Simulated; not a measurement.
# ScCu: one candidate of a structure search, part 2 of 3

Aim: relax a trial structure of ScCu and see where it ends.

DFT PBE, scalar-relativistic, plane waves, PAW. Earlier steps stand in the parts before.

**3. Coarse relaxation**

input.yaml: that of step 2 with these lines changed.

```diff
@@ -21 +21,6 @@
   eigenvalues: true
+relax:
+  adjacent_minimum: "off"
+  f_tol: 0.04
+  max_steps: 70
+  cell: { stress_tol: 0.4 }
```

Started as:

```sh
> dft run input.yaml --threads 1 --pin off --max-ram 2560MiB --backend cpu --events-out ev --progress --plain --runs-dir out
```

Output:

```text
Warning: RAYON_NUM_THREADS=1 ignored (pool sized by the plan → 1); use --threads N
Engine: dft, x86_64-unknown-linux-gnu
[... 4 set-up lines as earlier in the session ...]
  parameter kappa = 0.804
  parameter beta = 0.06672455060314922
  exchange = pbe_x(kappa = kappa, mu = beta*pi^2/3)
  correlation = pbe_c(beta = beta)
Crystal: 2 atoms, lattice volume = 35.110 Å³
Basis set: ecut = 420 eV, 701 PW (Γ), exchange–correlation on 50×50×50 points (8 copies of the dense FFT grid, shifted against one another)
Bands: 19, of which v1, the nominal top of the filled ones, is band 15 counted from 1 (14 counted from 0)
[... 2 set-up lines as earlier in the session ...]
k-points: 16 of 216 (time reversal used)
Non-local potential: Sc, projectors of the file, l = 0: 3, l = 1: 2, l = 2: 3, l = 3: 1
Non-local potential: Cu, projectors of the file, l = 0: 3, l = 1: 2, l = 2: 3, l = 3: 1
PAW form: soft (Blöchl's): semilocal exchange-correlation on the pseudo side does not see the compensation charge
PAW one-centre angular grid: Sc, 590 points (default); XC on 64 Gauss nodes
PAW one-centre angular grid: Cu, 590 points (default); XC on 64 Gauss nodes
Initial density: superposition of atomic densities (neutral atoms: chi_scale 0, normalization atom), corrected by the library's trained network
Initial wavefunctions: pseudopotential atomic-orbital guess
Functional: x = pbe(κ = 0.804, μ = 0.2195149727645171), c = pbe(β = 0.06672455060314922)
SCF iter   1: F=—  HF=-8758.576647 eV  |F-HF|=—  |Δ(HF+E_count)|=         —  Δρ=6.36e-3  dr2=1.62e-2  ethr=1.77e-3  ⟨swp⟩=5.1  Hψ=1225  notcnv=0
preconditioner: auto → Kerker (q_TF=auto, 2.658 Å⁻¹)  [metal: Δε(μ)=0.092 eV  Ē_g=5.859 eV  σ=0.100 eV  W_gap=0.48  n_scr=14 (ndim 8)  ℏωp=23.4 eV  f_vac=0.000  D(μ)=1.01/eV (n_scr^D=8)]
SCF iter   2: F=—  HF=-8758.574566 eV  |F-HF|=—  |Δ(HF+E_count)|=   2.08e-3  Δρ=3.61e-3  dr2=5.71e-3  ethr=5.39e-5  ⟨swp⟩=1.0  Hψ=432  notcnv=0
SCF iter   3: F=—  HF=-8758.573623 eV  |F-HF|=—  |Δ(HF+E_count)|=   9.43e-4  Δρ=7.84e-4  dr2=2.79e-4  ethr=1.90e-5  ⟨swp⟩=2.0  Hψ=365  notcnv=0
SCF iter   4: F=—  HF=-8758.573628 eV  |F-HF|=—  |Δ(HF+E_count)|=   4.68e-6  Δρ=6.93e-4  dr2=1.29e-4  ethr=9.30e-7  ⟨swp⟩=2.2  Hψ=476  notcnv=0
SCF iter   5: F=—  HF=-8758.573595 eV  |F-HF|=—  |Δ(HF+E_count)|=   3.27e-5  Δρ=2.85e-4  dr2=2.45e-5  ethr=4.30e-7  ⟨swp⟩=2.2  Hψ=455  notcnv=0
SCF iter   6: F=—  HF=-8758.573574 eV  |F-HF|=—  |Δ(HF+E_count)|=   2.10e-5  Δρ=7.14e-5  dr2=1.64e-6  ethr=8.17e-8  ⟨swp⟩=2.3  Hψ=384  notcnv=0
SCF iter   7: F=-8758.573574 eV  HF=-8758.573574 eV  |F-HF|=1.59e-8  |Δ(HF+E_count)|=   1.01e-7  Δρ=1.47e-5  dr2=7.43e-8  ethr=3.33e-10  ⟨swp⟩=3.0  Hψ=1167  notcnv=0
SCF 1 converged in 7 iterations: F = -8758.573574 eV  dr2 = 7.43e-8
relax step   1: F+E_penalty+E_count = -8758.57357388 eV  Δ(F+E_penalty+E_count) = +0.000e0 eV  max|allowed force component| = 1.596e-16 eV/Å  Δτ_max = 0.0000 Å  P = +33.923 GPa  Ω = 35.110 Å³  (7 SCF iters, dr2 threshold 1.00e-7 eV, accepted)
Crystal: 2 atoms, lattice volume = 40.500 Å³
Basis set: ecut = 420 eV, 749 PW (Γ), exchange–correlation on 50×50×50 points (8 copies of the dense FFT grid, shifted against one another)
Initial density: handed on by an earlier stage of this run
Initial wavefunctions: those handed on with the density
iter 1 solved again at ethr=2.73e-3 eV; its pass at ethr=3.10e-3 eV (dr2=8.19e-1 eV) is discarded
SCF iter   1: F=—  HF=-8759.516777 eV  |F-HF|=—  |Δ(HF+E_count)|=         —  Δρ=4.69e-2  dr2=8.22e-1  ethr=2.73e-3  ⟨swp⟩=1.0  Hψ=1791  notcnv=0
preconditioner: auto → Kerker (q_TF=auto, 2.595 Å⁻¹)  [metal: Δε(μ)=0.081 eV  Ē_g=5.973 eV  σ=0.100 eV  W_gap=0.40  n_scr=14 (ndim 8)  ℏωp=21.8 eV  f_vac=0.000  D(μ)=1.21/eV (n_scr^D=14)]
SCF iter   2: F=—  HF=-8759.466030 eV  |F-HF|=—  |Δ(HF+E_count)|=   5.07e-2  Δρ=4.25e-2  dr2=3.43e-1  ethr=2.73e-3  ⟨swp⟩=3.1  Hψ=547  notcnv=0
SCF iter   3: F=—  HF=-8759.377339 eV  |F-HF|=—  |Δ(HF+E_count)|=   8.87e-2  Δρ=8.48e-3  dr2=4.41e-2  ethr=1.14e-3  ⟨swp⟩=2.1  Hψ=604  notcnv=0
SCF iter   4: F=—  HF=-8759.368834 eV  |F-HF|=—  |Δ(HF+E_count)|=   8.51e-3  Δρ=4.34e-3  dr2=2.70e-3  ethr=1.47e-4  ⟨swp⟩=2.0  Hψ=478  notcnv=0
SCF iter   5: F=—  HF=-8759.371347 eV  |F-HF|=—  |Δ(HF+E_count)|=   2.51e-3  Δρ=3.47e-3  dr2=5.21e-3  ethr=9.01e-6  ⟨swp⟩=2.0  Hψ=614  notcnv=0
SCF iter   6: F=—  HF=-8759.370601 eV  |F-HF|=—  |Δ(HF+E_count)|=   7.46e-4  Δρ=1.41e-3  dr2=8.21e-4  ethr=9.01e-6  ⟨swp⟩=1.9  Hψ=365  notcnv=0
SCF iter   7: F=—  HF=-8759.370478 eV  |F-HF|=—  |Δ(HF+E_count)|=   1.23e-4  Δρ=1.72e-4  dr2=1.15e-5  ethr=2.74e-6  ⟨swp⟩=1.9  Hψ=354  notcnv=0
SCF iter   8: F=—  HF=-8759.370479 eV  |F-HF|=—  |Δ(HF+E_count)|=   1.35e-6  Δρ=1.56e-5  dr2=1.28e-7  ethr=6.67e-10  ⟨swp⟩=4.1  Hψ=1366  notcnv=0
SCF iter   9: F=-8759.370479 eV  HF=-8759.370479 eV  |F-HF|=1.29e-7  |Δ(HF+E_count)|=   4.15e-8  Δρ=1.83e-5  dr2=1.47e-7  ethr=4.27e-10  ⟨swp⟩=2.7  Hψ=1057  notcnv=0
SCF 2 converged in 9 iterations: F = -8759.370479 eV  dr2 = 1.47e-7
relax step   2: F+E_penalty+E_count = -8759.37047930 eV  Δ(F+E_penalty+E_count) = -7.969e-1 eV  max|allowed force component| = 8.009e-17 eV/Å  Δτ_max = 0.0000 Å  P = +15.345 GPa  Ω = 40.500 Å³  energy of the carried Pulay correction = -1.602e-3 eV  (9 SCF iters, dr2 threshold 2.00e-7 eV, accepted)
Crystal: 2 atoms, lattice volume = 46.353 Å³
Basis set: ecut = 420 eV, 893 PW (Γ), exchange–correlation on 50×50×50 points (8 copies of the dense FFT grid, shifted against one another)
iter 1 solved again at ethr=2.54e-3 eV; its pass at ethr=3.10e-3 eV (dr2=7.62e-1 eV) is discarded
SCF iter   1: F=—  HF=-8759.827389 eV  |F-HF|=—  |Δ(HF+E_count)|=         —  Δρ=4.24e-2  dr2=7.63e-1  ethr=2.54e-3  ⟨swp⟩=1.0  Hψ=1896  notcnv=0
preconditioner: auto → none  [insulator: Δε(μ)=0.113 eV  Ē_g=5.371 eV  σ=0.100 eV  W_gap=0.54  n_scr=14 (ndim 8)  ℏωp=20.4 eV  f_vac=0.000  D(μ)=1.18/eV (n_scr^D=8)  ε∞_Penn≈15.4]
SCF iter   2: F=—  HF=-8759.718843 eV  |F-HF|=—  |Δ(HF+E_count)|=   1.09e-1  Δρ=1.66e-2  dr2=5.88e-2  ethr=2.54e-3  ⟨swp⟩=2.4  Hψ=487  notcnv=0
SCF iter   3: F=—  HF=-8759.699269 eV  |F-HF|=—  |Δ(HF+E_count)|=   1.96e-2  Δρ=5.38e-3  dr2=1.46e-2  ethr=1.96e-4  ⟨swp⟩=2.0  Hψ=608  notcnv=0
SCF iter   4: F=—  HF=-8759.697089 eV  |F-HF|=—  |Δ(HF+E_count)|=   2.18e-3  Δρ=7.47e-4  dr2=2.08e-4  ethr=4.87e-5  ⟨swp⟩=2.1  Hψ=385  notcnv=0
SCF iter   5: F=—  HF=-8759.697213 eV  |F-HF|=—  |Δ(HF+E_count)|=   1.24e-4  Δρ=2.44e-4  dr2=2.66e-5  ethr=6.95e-7  ⟨swp⟩=2.0  Hψ=408  notcnv=0
SCF iter   6: F=—  HF=-8759.697239 eV  |F-HF|=—  |Δ(HF+E_count)|=   2.52e-5  Δρ=2.66e-5  dr2=4.88e-7  ethr=8.88e-8  ⟨swp⟩=2.0  Hψ=410  notcnv=0
SCF iter   7: F=-8759.697239 eV  HF=-8759.697239 eV  |F-HF|=6.71e-8  |Δ(HF+E_count)|=   1.77e-7  Δρ=1.24e-5  dr2=7.67e-8  ethr=6.67e-10  ⟨swp⟩=5.2  Hψ=1344  notcnv=0
SCF 3 converged in 7 iterations: F = -8759.697239 eV  dr2 = 7.67e-8
relax step   3: F+E_penalty+E_count = -8759.69723867 eV  Δ(F+E_penalty+E_count) = -3.268e-1 eV  max|allowed force component| = 2.776e-17 eV/Å  Δτ_max = 0.0000 Å  P = +3.535 GPa  Ω = 46.353 Å³  energy of the carried Pulay correction = -3.104e-3 eV  (7 SCF iters, dr2 threshold 2.00e-7 eV, accepted)
Crystal: 2 atoms, lattice volume = 48.447 Å³
Basis set: ecut = 420 eV, 941 PW (Γ), exchange–correlation on 50×50×50 points (8 copies of the dense FFT grid, shifted against one another)
iter 1 solved again at ethr=2.79e-4 eV; its pass at ethr=3.10e-3 eV (dr2=8.38e-2 eV) is discarded
SCF iter   1: F=—  HF=-8759.734585 eV  |F-HF|=—  |Δ(HF+E_count)|=         —  Δρ=1.40e-2  dr2=8.55e-2  ethr=2.79e-4  ⟨swp⟩=1.0  Hψ=1579  notcnv=0
preconditioner: auto → Kerker (q_TF=auto, 2.519 Å⁻¹)  [metal: Δε(μ)=0.067 eV  Ē_g=4.756 eV  σ=0.100 eV  W_gap=0.33  n_scr=14 (ndim 8)  ℏωp=20.0 eV  f_vac=0.000  D(μ)=1.49/eV (n_scr^D=14)]
SCF iter   2: F=—  HF=-8759.724361 eV  |F-HF|=—  |Δ(HF+E_count)|=   1.02e-2  Δρ=2.51e-3  dr2=4.52e-3  ethr=2.79e-4  ⟨swp⟩=2.0  Hψ=468  notcnv=0
SCF iter   3: F=—  HF=-8759.722130 eV  |F-HF|=—  |Δ(HF+E_count)|=   2.23e-3  Δρ=2.56e-3  dr2=4.17e-3  ethr=1.51e-5  ⟨swp⟩=2.0  Hψ=621  notcnv=0
SCF iter   4: F=—  HF=-8759.721454 eV  |F-HF|=—  |Δ(HF+E_count)|=   6.76e-4  Δρ=5.16e-4  dr2=5.55e-5  ethr=1.39e-5  ⟨swp⟩=2.0  Hψ=385  notcnv=0
SCF iter   5: F=—  HF=-8759.721550 eV  |F-HF|=—  |Δ(HF+E_count)|=   9.63e-5  Δρ=9.08e-5  dr2=7.90e-6  ethr=1.85e-7  ⟨swp⟩=2.0  Hψ=552  notcnv=0
SCF iter   6: F=—  HF=-8759.721549 eV  |F-HF|=—  |Δ(HF+E_count)|=   9.04e-7  Δρ=3.27e-5  dr2=7.37e-7  ethr=2.63e-8  ⟨swp⟩=1.9  Hψ=328  notcnv=0
SCF iter   7: F=-8759.721550 eV  HF=-8759.721550 eV  |F-HF|=9.47e-9  |Δ(HF+E_count)|=   1.58e-7  Δρ=5.77e-6  dr2=1.63e-8  ethr=6.67e-10  ⟨swp⟩=5.1  Hψ=1346  notcnv=0
SCF 4 converged in 7 iterations: F = -8759.721550 eV  dr2 = 1.63e-8
relax step   4: F+E_penalty+E_count = -8759.72154962 eV  Δ(F+E_penalty+E_count) = -2.431e-2 eV  max|allowed force component| = 3.354e-17 eV/Å  Δτ_max = 0.0000 Å  P = +0.313 GPa  Ω = 48.447 Å³  energy of the carried Pulay correction = -3.591e-3 eV  (7 SCF iters, dr2 threshold 2.00e-7 eV, accepted)
Basis set: ecut = 420 eV, 941 PW (Γ), exchange–correlation on 60×60×60 points (8 copies of the dense FFT grid, shifted against one another)
Initial wavefunctions: pseudopotential atomic-orbital guess (no wavefunctions were taken with the density)
iter 1 solved again at ethr=7.78e-7 eV; its pass at ethr=3.10e-3 eV (dr2=2.33e-4 eV) is discarded
SCF iter   1: F=—  HF=-8759.717605 eV  |F-HF|=—  |Δ(HF+E_count)|=         —  Δρ=3.41e-3  dr2=2.48e-4  ethr=7.78e-7  ⟨swp⟩=2.8  Hψ=1848  notcnv=0
preconditioner: auto → Kerker (q_TF=auto, 2.519 Å⁻¹)  [metal: Δε(μ)=0.068 eV  Ē_g=4.569 eV  σ=0.100 eV  W_gap=0.37  n_scr=14 (ndim 8)  ℏωp=20.0 eV  f_vac=0.000  D(μ)=1.61/eV (n_scr^D=14)]
SCF iter   2: F=—  HF=-8759.745131 eV  |F-HF|=—  |Δ(HF+E_count)|=   2.75e-2  Δρ=3.35e-3  dr2=2.47e-3  ethr=7.78e-7  ⟨swp⟩=2.0  Hψ=545  notcnv=0
SCF iter   3: F=—  HF=-8759.752402 eV  |F-HF|=—  |Δ(HF+E_count)|=   7.27e-3  Δρ=8.02e-4  dr2=9.45e-5  ethr=7.78e-7  ⟨swp⟩=2.0  Hψ=543  notcnv=0
SCF iter   4: F=—  HF=-8759.753427 eV  |F-HF|=—  |Δ(HF+E_count)|=   1.02e-3  Δρ=2.74e-4  dr2=9.44e-6  ethr=3.15e-7  ⟨swp⟩=2.2  Hψ=456  notcnv=0
SCF iter   5: F=—  HF=-8759.753583 eV  |F-HF|=—  |Δ(HF+E_count)|=   1.56e-4  Δρ=6.62e-5  dr2=1.33e-6  ethr=3.15e-8  ⟨swp⟩=2.0  Hψ=392  notcnv=0
SCF iter   6: F=—  HF=-8759.753590 eV  |F-HF|=—  |Δ(HF+E_count)|=   6.91e-6  Δρ=1.62e-5  dr2=1.89e-7  ethr=4.43e-9  ⟨swp⟩=2.0  Hψ=406  notcnv=0
SCF iter   7: F=—  HF=-8759.753590 eV  |F-HF|=—  |Δ(HF+E_count)|=   1.48e-7  Δρ=3.79e-6  dr2=1.06e-8  ethr=6.30e-10  ⟨swp⟩=2.2  Hψ=405  notcnv=0
SCF iter   8: F=-8759.753590 eV  HF=-8759.753590 eV  |F-HF|=2.26e-10  |Δ(HF+E_count)|=  7.08e-10  Δρ=9.63e-7  dr2=5.22e-10  ethr=4.27e-12  ⟨swp⟩=3.0  Hψ=1159  notcnv=0
SCF 5 converged in 8 iterations: F = -8759.753590 eV  dr2 = 5.22e-10
relax step   5: F+E_penalty+E_count = -8759.75359015 eV  Δ(F+E_penalty+E_count) = -3.204e-2 eV  max|allowed force component| = 2.429e-17 eV/Å  Δτ_max = 0.0000 Å  P = +1.810 GPa  Ω = 48.447 Å³  stress off target by 1.81e0 GPa  SCF on the basis re-selected at this cell (its energy is not comparable with the rows above)  (8 SCF iters)
basis re-selected at this cell: Δ(F+E_penalty+E_count) = -3.204e-2 eV, ΔP = +1.497 GPa vs the last step (what re-selecting the basis moved, of the pressure what is left beyond the Pulay correction that the steps carried, after the strain that the cell walked since its last selection, with what the two solves' SCF thresholds leave and, on support functions, any second-order correction that the steps lacked; it is no measure of the basis error at this ecutwfc). The dense FFT grid was sized anew with the basis: this SCF ran on 30×30×30 points, the steps before it on 25×25×25, so part of this shift can come from that change (see relax.cell in the input reference). This SCF's stress stands 1.81e0 GPa from its target on what of the cell is left free (relax.cell.stress_tol is 4.00e-1 GPa) and its largest allowed force component is 2.43e-17 eV/Å (relax.f_tol is 4.00e-2 eV/Å): not within both, so this SCF does not close the relaxation
Crystal: 2 atoms, lattice volume = 49.690 Å³
iter 1 solved again at ethr=9.89e-5 eV; its pass at ethr=3.10e-3 eV (dr2=2.97e-2 eV) is discarded
SCF iter   1: F=—  HF=-8759.766661 eV  |F-HF|=—  |Δ(HF+E_count)|=         —  Δρ=8.19e-3  dr2=2.97e-2  ethr=9.89e-5  ⟨swp⟩=1.0  Hψ=1575  notcnv=0
preconditioner: auto → Kerker (q_TF=auto, 2.508 Å⁻¹)  [metal: Δε(μ)=0.067 eV  Ē_g=4.574 eV  σ=0.100 eV  W_gap=0.34  n_scr=14 (ndim 8)  ℏωp=19.7 eV  f_vac=0.000  D(μ)=1.55/eV (n_scr^D=14)]
SCF iter   2: F=—  HF=-8759.763061 eV  |F-HF|=—  |Δ(HF+E_count)|=   3.60e-3  Δρ=1.43e-3  dr2=1.35e-3  ethr=9.89e-5  ⟨swp⟩=2.0  Hψ=396  notcnv=0
SCF iter   3: F=—  HF=-8759.762434 eV  |F-HF|=—  |Δ(HF+E_count)|=   6.27e-4  Δρ=1.30e-3  dr2=1.22e-3  ethr=4.50e-6  ⟨swp⟩=2.4  Hψ=464  notcnv=0
SCF iter   4: F=—  HF=-8759.762258 eV  |F-HF|=—  |Δ(HF+E_count)|=   1.75e-4  Δρ=3.29e-4  dr2=2.55e-5  ethr=4.08e-6  ⟨swp⟩=2.0  Hψ=386  notcnv=0
SCF iter   5: F=—  HF=-8759.762290 eV  |F-HF|=—  |Δ(HF+E_count)|=   3.14e-5  Δρ=7.40e-5  dr2=3.02e-6  ethr=8.51e-8  ⟨swp⟩=2.0  Hψ=542  notcnv=0
SCF iter   6: F=—  HF=-8759.762290 eV  |F-HF|=—  |Δ(HF+E_count)|=   2.14e-7  Δρ=1.84e-5  dr2=2.11e-7  ethr=1.01e-8  ⟨swp⟩=2.0  Hψ=406  notcnv=0
SCF iter   7: F=-8759.762290 eV  HF=-8759.762290 eV  |F-HF|=4.04e-10  |Δ(HF+E_count)|=   7.00e-8  Δρ=4.24e-6  dr2=7.88e-9  ethr=6.67e-10  ⟨swp⟩=4.0  Hψ=1001  notcnv=0
SCF 6 converged in 7 iterations: F = -8759.762290 eV  dr2 = 7.88e-9
relax step   6: F+E_penalty+E_count = -8759.76229013 eV  Δ(F+E_penalty+E_count) = -8.700e-3 eV  max|allowed force component| = 2.891e-17 eV/Å  Δτ_max = 0.0000 Å  P = +0.532 GPa  Ω = 49.690 Å³  energy of the carried Pulay correction = -2.778e-4 eV  (7 SCF iters, dr2 threshold 2.00e-7 eV, accepted)
Crystal: 2 atoms, lattice volume = 50.207 Å³
iter 1 solved again at ethr=1.90e-5 eV; its pass at ethr=3.10e-3 eV (dr2=5.69e-3 eV) is discarded
SCF iter   1: F=—  HF=-8759.763817 eV  |F-HF|=—  |Δ(HF+E_count)|=         —  Δρ=3.34e-3  dr2=5.01e-3  ethr=1.90e-5  ⟨swp⟩=1.0  Hψ=1335  notcnv=0
preconditioner: auto → Kerker (q_TF=auto, 2.504 Å⁻¹)  [metal: Δε(μ)=0.067 eV  Ē_g=4.470 eV  σ=0.100 eV  W_gap=0.35  n_scr=14 (ndim 8)  ℏωp=19.6 eV  f_vac=0.000  D(μ)=1.59/eV (n_scr^D=14)]
SCF iter   2: F=—  HF=-8759.763185 eV  |F-HF|=—  |Δ(HF+E_count)|=   6.32e-4  Δρ=5.62e-4  dr2=2.52e-4  ethr=1.67e-5  ⟨swp⟩=2.0  Hψ=381  notcnv=0
SCF iter   3: F=—  HF=-8759.763088 eV  |F-HF|=—  |Δ(HF+E_count)|=   9.74e-5  Δρ=5.09e-4  dr2=1.90e-4  ethr=8.41e-7  ⟨swp⟩=2.0  Hψ=409  notcnv=0
SCF iter   4: F=—  HF=-8759.763073 eV  |F-HF|=—  |Δ(HF+E_count)|=   1.49e-5  Δρ=1.39e-4  dr2=4.59e-6  ethr=6.35e-7  ⟨swp⟩=2.0  Hψ=386  notcnv=0
SCF iter   5: F=—  HF=-8759.763077 eV  |F-HF|=—  |Δ(HF+E_count)|=   3.96e-6  Δρ=2.94e-5  dr2=3.75e-7  ethr=1.53e-8  ⟨swp⟩=2.0  Hψ=543  notcnv=0
SCF iter   6: F=-8759.763077 eV  HF=-8759.763077 eV  |F-HF|=2.91e-11  |Δ(HF+E_count)|=   3.71e-8  Δρ=6.20e-6  dr2=2.68e-8  ethr=6.67e-10  ⟨swp⟩=5.0  Hψ=1242  notcnv=0
SCF 7 converged in 6 iterations: F = -8759.763077 eV  dr2 = 2.68e-8
relax step   7: F+E_penalty+E_count = -8759.76307677 eV  Δ(F+E_penalty+E_count) = -7.866e-4 eV  max|allowed force component| = 1.966e-17 eV/Å  Δτ_max = 0.0000 Å  P = +0.045 GPa  Ω = 50.207 Å³  energy of the carried Pulay correction = -4.163e-4 eV  (6 SCF iters, dr2 threshold 2.00e-7 eV, accepted)
iter 1 solved again at ethr=2.26e-8 eV; its pass at ethr=3.10e-3 eV (dr2=6.77e-6 eV) is discarded
SCF iter   1: F=—  HF=-8759.762714 eV  |F-HF|=—  |Δ(HF+E_count)|=         —  Δρ=3.55e-4  dr2=1.57e-6  ethr=2.26e-8  ⟨swp⟩=3.0  Hψ=2126  notcnv=0
preconditioner: auto → Kerker (q_TF=auto, 2.504 Å⁻¹)  [metal: Δε(μ)=0.067 eV  Ē_g=4.426 eV  σ=0.100 eV  W_gap=0.35  n_scr=14 (ndim 8)  ℏωp=19.6 eV  f_vac=0.000  D(μ)=1.62/eV (n_scr^D=14)]
SCF iter   2: F=—  HF=-8759.763222 eV  |F-HF|=—  |Δ(HF+E_count)|=   5.08e-4  Δρ=1.80e-4  dr2=4.55e-7  ethr=5.24e-9  ⟨swp⟩=2.0  Hψ=389  notcnv=0
SCF iter   3: F=—  HF=-8759.763393 eV  |F-HF|=—  |Δ(HF+E_count)|=   1.71e-4  Δρ=1.97e-5  dr2=5.79e-8  ethr=1.52e-9  ⟨swp⟩=2.0  Hψ=414  notcnv=0
SCF iter   4: F=—  HF=-8759.763393 eV  |F-HF|=—  |Δ(HF+E_count)|=   7.21e-7  Δρ=3.37e-6  dr2=5.18e-9  ethr=1.93e-10  ⟨swp⟩=2.0  Hψ=505  notcnv=0
iter 5 did not close the SCF: its close was put off for the readings that it lacked (scf_convergence_deferred on its scf_iter line)
SCF iter   5: F=-8759.763393 eV  HF=-8759.763393 eV  |F-HF|=3.18e-10  |Δ(HF+E_count)|=  2.47e-10  Δρ=9.64e-7  dr2=6.54e-10  ethr=1.73e-11  ⟨swp⟩=2.0  Hψ=377  notcnv=0
SCF iter   6: F=-8759.763393 eV  HF=-8759.763393 eV  |F-HF|=2.18e-11  |Δ(HF+E_count)|=  4.60e-10  Δρ=5.06e-7  dr2=2.03e-10  ethr=2.18e-12  ⟨swp⟩=2.1  Hψ=960  notcnv=0
SCF 8 converged in 6 iterations: F = -8759.763393 eV  dr2 = 2.03e-10
relax step   8: F+E_penalty+E_count = -8759.76339326 eV  Δ(F+E_penalty+E_count) = -3.165e-4 eV  max|allowed force component| = 1.735e-17 eV/Å  Δτ_max = 0.0000 Å  P = +0.024 GPa  Ω = 50.207 Å³  stress off target by 2.44e-2 GPa  SCF on the basis re-selected at this cell (its energy is not comparable with the rows above)  (6 SCF iters)
basis re-selected at this cell: Δ(F+E_penalty+E_count) = -3.165e-4 eV, ΔP = -0.021 GPa vs the last step (what re-selecting the basis moved, of the pressure what is left beyond the Pulay correction that the steps carried, after the strain that the cell walked since its last selection, with what the two solves' SCF thresholds leave and, on support functions, any second-order correction that the steps lacked; it is no measure of the basis error at this ecutwfc). This SCF's stress stands 2.44e-2 GPa from its target on what of the cell is left free (relax.cell.stress_tol is 4.00e-1 GPa) and its largest allowed force component is 1.73e-17 eV/Å (relax.f_tol is 4.00e-2 eV/Å): within both
SCF converged after 6 iterations
Free energy (F): -8759.763393 eV
Harris-Foulkes:  -8759.763393 eV  (|F-HF|=2.18e-11)
Internal energy: -8759.755321 eV  (E = F + TS)
E sigma→0 (E₀):  -8759.759357 eV
Entropy (-TS):   -0.008072 eV (-4.036 meV/atom)
Fermi energy:    7.700680 eV
--- Per-component energies (eV) ---
  E_band       = -736.216864
  E_kinetic    = 559.755629
  E_local      = -6743.453562  (includes V_loc(G=0)·N_el)
  E_nonlocal   = 468.817703
  E_hartree    = 2892.194898
  E_xc         = -192.256798
  E_vxc        = -242.442355  (∫ρ·V_xc dr)
  E_paw        = -2615.711228  (= ΣΔE_a)
  E_vpaw       = -563.285386  (= ΣTr[D̂ρ^β])
  E_aug_tail   = 0.000293  (compensation charges beyond the density's cutoff)
  E_ewald      = -3129.102257
  E_smearing   = -0.008072  (= −TS)
  E_closure    = -0.000000  (closes the sum)
  Σ components = -8759.763393   (vs F -8759.763393, Δ=0.00e0)
--- Forces (eV/Å), atoms counted from 1 ---
  atom   1  Sc    -0.00000000     0.00000000    -0.00000000
  atom   2  Cu    -0.00000000     0.00000000    -0.00000000
  max |Σ_I F_I| component: 1.97e-16 eV/Å
--- Stress (GPa, compression-positive) ---
        0.024374       0.000000       0.000000
        0.000000       0.024374       0.000000
        0.000000       0.000000       0.024374
  P = ⅓ Tr σ = 0.0244 GPa (0.244 kbar)
--- Band table (eV; the first three rows and the last of 16) ---
  k-point 0: bands = ["-105.5901", "-62.9567", "-62.9567", "-62.9567", "-42.4859", "-21.0974", "-21.0974", "-21.0974", "2.1159", "4.1735", "4.1735", "4.1948", "4.1948", "4.1948", "8.0976", "8.0976", "8.0976", "9.6195", "9.6195"]
  k-point 1: bands = ["-105.5902", "-62.9568", "-62.9567", "-62.9567", "-42.4852", "-21.1055", "-21.0985", "-21.0985", "2.4918", "4.1285", "4.1285", "4.1885", "4.2509", "4.2509", "7.7525", "8.2102", "8.2102", "9.5626", "9.5626"]
  k-point 2: bands = ["-105.5902", "-62.9569", "-62.9567", "-62.9567", "-42.4839", "-21.1214", "-21.1006", "-21.1006", "3.4506", "4.1360", "4.1360", "4.2330", "4.2642", "4.2642", "6.9672", "8.3508", "8.3508", "9.6262", "9.6262"]
  k-point 15: bands = ["-105.5902", "-62.9569", "-62.9568", "-62.9568", "-42.4824", "-21.1243", "-21.1132", "-21.1083", "3.9983", "3.9992", "4.2003", "4.2705", "4.3474", "5.3758", "6.7824", "8.5108", "8.5311", "9.7557", "9.8539"]
--- Relaxed structure (6 steps of the walk, 6 accepted, 2 SCFs on fresh bases) ---
  F+E_penalty+E_count = -8759.76339326 eV   max|allowed force component| = 1.735e-17 eV/Å   (the final SCF, on the basis selected at the relaxed cell)
  cell:  # Å, volume = 50.2073 Å³
    - [-4.486937864944804e-33, 2.9280539883439753, 2.9280539883439753]
    - [2.9280539883439753, -5.351648046255153e-33, 2.9280539883439753]
    - [2.9280539883439753, 2.9280539883439753, -5.861185229808323e-33]
  atoms:
    - { symbol: Sc, position: [2.964138429418343e-34, -5.804771090944255e-34, 8.768909520362597e-34] }
    - { symbol: Cu, position: [0.7500000000000001, 0.7500000000000001, 0.7500000000000001] }
```

Run time: 9.2 s. Hardware: 1 thread of AMD EPYC 7R43 (Zen 3), shared host; peak memory 0.4 GiB.

Step by step:

```
step  energy from step 1 (eV/cell)  largest force component (eV/Å)  pressure (GPa)  volume (Å³)
   1                        0.0000                          0.0000           33.92        35.11
   2                       -0.7969                          0.0000           15.35        40.50
   3                       -1.1237                          0.0000            3.54        46.35
   4                       -1.1480                          0.0000            0.31        48.45
   5                       -1.1800                          0.0000            1.81        48.45
   6                       -1.1887                          0.0000            0.53        49.69
   7                       -1.1895                          0.0000            0.05        50.21
   8                       -1.1898                          0.0000            0.02        50.21
```

Step 1 is the start. Steps 5, 8 each repeat the geometry before them on a plane-wave basis chosen anew, so the energy can jump there without any move.

Lengths and angles in the start's conventional setting:

|  | before | after | change |
| --- | --- | --- | --- |
| a (Å) | 5.198 | 5.856 | +12.7 % |
| b (Å) | 5.198 | 5.856 | +12.7 % |
| c (Å) | 5.198 | 5.856 | +12.7 % |
| volume (Å³/atom) | 17.56 | 25.10 | +43.0 % |
| shortest distance (Å) | 2.251 | 2.536 | +12.7 % |
| space group (0.01 Å) | F-43m | F-43m | same |

Forces and stress were held to the start's 24 operations: a distortion of lower symmetry was not tested.

[end of part 2 of 3]
